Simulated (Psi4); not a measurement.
**AlClOF (SMILES [O][Al]([F])[Cl]) at UHF/6-31G(d) (spherical functions, sweep point 7)**

What is the vertical ionisation energy of AlClOF at UHF/6-31G* (spherical functions, sweep point 7)? 

Program for the calculation: Psi4 1.11.

4 further runs of the same task are left out: 4 set aside as unsound or not needed.

## (1) The system as given

AlClOF: 4 atoms, total charge 0, spin state doublet. SMILES: `[O][Al]([F])[Cl]`. Geometry: relaxed at PBE0-D4/def2-TZVP.

Bond lengths: O1–Al2 1.724 Å, Al2–F3 1.632 Å, Al2–Cl4 2.063 Å. Angles: O1–Al2–F3 118.6°, O1–Al2–Cl4 118.4°, F3–Al2–Cl4 122.9°.

## (2) The energy at UHF/6-31G(d) (spherical functions, sweep point 7)

Contents of job.in:

```
memory 1.6 GB

molecule geom {
  0 2
  O      0.993300     0.591700     1.294800
  Al     0.061900    -0.095200     0.016700
  F      0.278100    -1.671200    -0.348900
  Cl    -1.277700     1.114400    -0.982900
  symmetry c1
}

set globals {
  basis         6-31G*
  reference     uhf
  puream        true
  scf_type      pk
  d_convergence 1e-10
  e_convergence 1e-10
  maxiter       150
}

energy("hf")
```

Launch:

```bash
psi4 job.in job.out -n 1
```

job.out:

```text
[...]
  Running in c1 symmetry.
[...]
  Nuclear repulsion =  186.705653566765818
[...]
  Multiplicity = 2
[...]
  Nalpha       = 24
  Nbeta        = 23
[...]
    Number of basis functions: 64
[...]
   @UHF iter   1:  -875.38150530417249   -9.66787e-01   1.16627e-02 ADIIS/DIIS
[...]
   @UHF iter  30:  -875.83271858928401   -6.82121e-13   6.94560e-11 DIIS
[...]
   @S^2 Observed:                7.560778514E-01
[...]
    Orbital Energies [Eh]
    ---------------------
    Alpha Occupied:
       1A   -104.829753     2A    -58.552708     3A    -26.285239
       4A    -20.635501     5A    -10.570989     6A     -8.038851
       7A     -8.036840     8A     -8.036805     9A     -4.974676
      10A     -3.291156    11A     -3.289932    12A     -3.288817
      13A     -1.567246    14A     -1.352592    15A     -1.108557
      16A     -0.704402    17A     -0.664501    18A     -0.650221
      19A     -0.644653    20A     -0.611289    21A     -0.563980
      22A     -0.553039    23A     -0.495585    24A     -0.492171
    Alpha Virtual:
      25A      0.064591    26A      0.083542    27A      0.162179
[...]
  @UHF Final Energy:  -875.83271858928401
   => Energetics <=
    Nuclear Repulsion Energy =            186.7056535667658181
    One-Electron Energy =               -1587.5484129319952444
    Two-Electron Energy =                 525.0100407759455265
    Total Energy =                       -875.8327185892840134
  UHF NO Occupations:
  HONO-2 :   22  A 1.9991101
  HONO-1 :   23  A 1.9984219
[...]
 Multipole Moments:
 ------------------------------------------------------------------------------------
     Multipole            Electronic (a.u.)      Nuclear  (a.u.)        Total (a.u.)
 ------------------------------------------------------------------------------------
 L = 1.  Multiply by 2.5417464519 to convert [e a0] to [Debye]
 Dipole X            :         -0.3052437            0.2281060           -0.0771377
 Dipole Y            :         -1.0999858            1.0524720           -0.0475138
 Dipole Z            :         -0.7527547            0.6504613           -0.1022934
 Magnitude           :                                                    0.1366445
[...]
```

Wall time 8.4 s (1 thread of Intel Xeon at 2.50GHz (Skylake/Cascade Lake), shared host); peak memory 0.22 GiB.

## (3) The singlet cation

Contents of job.in:

```
memory 1600 MB

molecule {
  1 1
  O      0.993300     0.591700     1.294800
  Al     0.061900    -0.095200     0.016700
  F      0.278100    -1.671200    -0.348900
  Cl    -1.277700     1.114400    -0.982900
  symmetry c1
}

set basis 6-31G*
set puream true
set scf_type pk
set d_convergence 1e-10
set e_convergence 1e-10

energy_value = energy('scf')
print_variables()
```

Launch:

```bash
psi4 job.in job.out -n 1
```

job.out:

```text
[...]
  Running in c1 symmetry.
[...]
  Nuclear repulsion =  186.705653566765818
[...]
  Multiplicity = 1
[...]
  Nalpha       = 23
  Nbeta        = 23
[...]
    Number of basis functions: 64
[...]
   @RHF iter   1:  -874.73993071716814   -3.25213e-01   1.26077e-02 ADIIS/DIIS
[...]
   @RHF iter  26:  -875.30208119363226    2.27374e-13   7.86899e-11 DIIS
[...]
    Orbital Energies [Eh]
    ---------------------
    Doubly Occupied:
       1A   -105.054407     2A    -58.824585     3A    -26.493807
       4A    -21.141273     5A    -10.792872     6A     -8.260509
       7A     -8.258259     8A     -8.257967     9A     -5.245237
      10A     -3.561947    11A     -3.560412    12A     -3.558680
      13A     -1.769485    14A     -1.712838    15A     -1.316816
      16A     -1.050645    17A     -1.005087    18A     -0.895449
      19A     -0.848691    20A     -0.848614    21A     -0.769378
      22A     -0.700015    23A     -0.692599
[...]
  @RHF Final Energy:  -875.30208119363226
   => Energetics <=
    Nuclear Repulsion Energy =            186.7056535667658181
    One-Electron Energy =               -1574.7763245907349301
    Two-Electron Energy =                 512.7685898303369640
    Total Energy =                       -875.3020811936322616
[...]
 Multipole Moments:
 ------------------------------------------------------------------------------------
     Multipole            Electronic (a.u.)      Nuclear  (a.u.)        Total (a.u.)
 ------------------------------------------------------------------------------------
 L = 1.  Multiply by 2.5417464519 to convert [e a0] to [Debye]
 Dipole X            :          0.9552074            0.2281060            1.1833134
 Dipole Y            :         -0.3942170            1.0524720            0.6582550
 Dipole Z            :          0.8914650            0.6504613            1.5419263
 Magnitude           :                                                    2.0520884
[...]
```

Run time: 7.5 s. Hardware: 1 thread of Intel Xeon at 2.50GHz (Skylake/Cascade Lake), shared host; peak memory 0.22 GiB.

## (4) Summary of results

At UHF/6-31G* (spherical functions, sweep point 7):

| quantity | value |
| --- | --- |
| doublet AlClOF: total energy | -875.83272 Eh |
| doublet AlClOF: dipole moment | 0.35 D |
| doublet AlClOF: HOMO energy (highest over α and β) | -13.38 eV |
| doublet AlClOF: LUMO energy (lowest over α and β) | 1.39 eV |
| doublet AlClOF: ⟨S²⟩ | 0.756 |
| singlet cation: total energy | -875.30208 Eh |
| singlet cation: HOMO energy | -18.85 eV |
| singlet cation: LUMO energy | -11.74 eV |
| singlet cation: HOMO–LUMO gap | 7.10 eV |
| vertical ionisation energy (to the singlet cation) | 14.439 eV |

In words: The vertical ionisation energy comes to 14.44 eV (1393 kJ/mol). Only the singlet of the ionised species was computed; a triplet could lie lower.
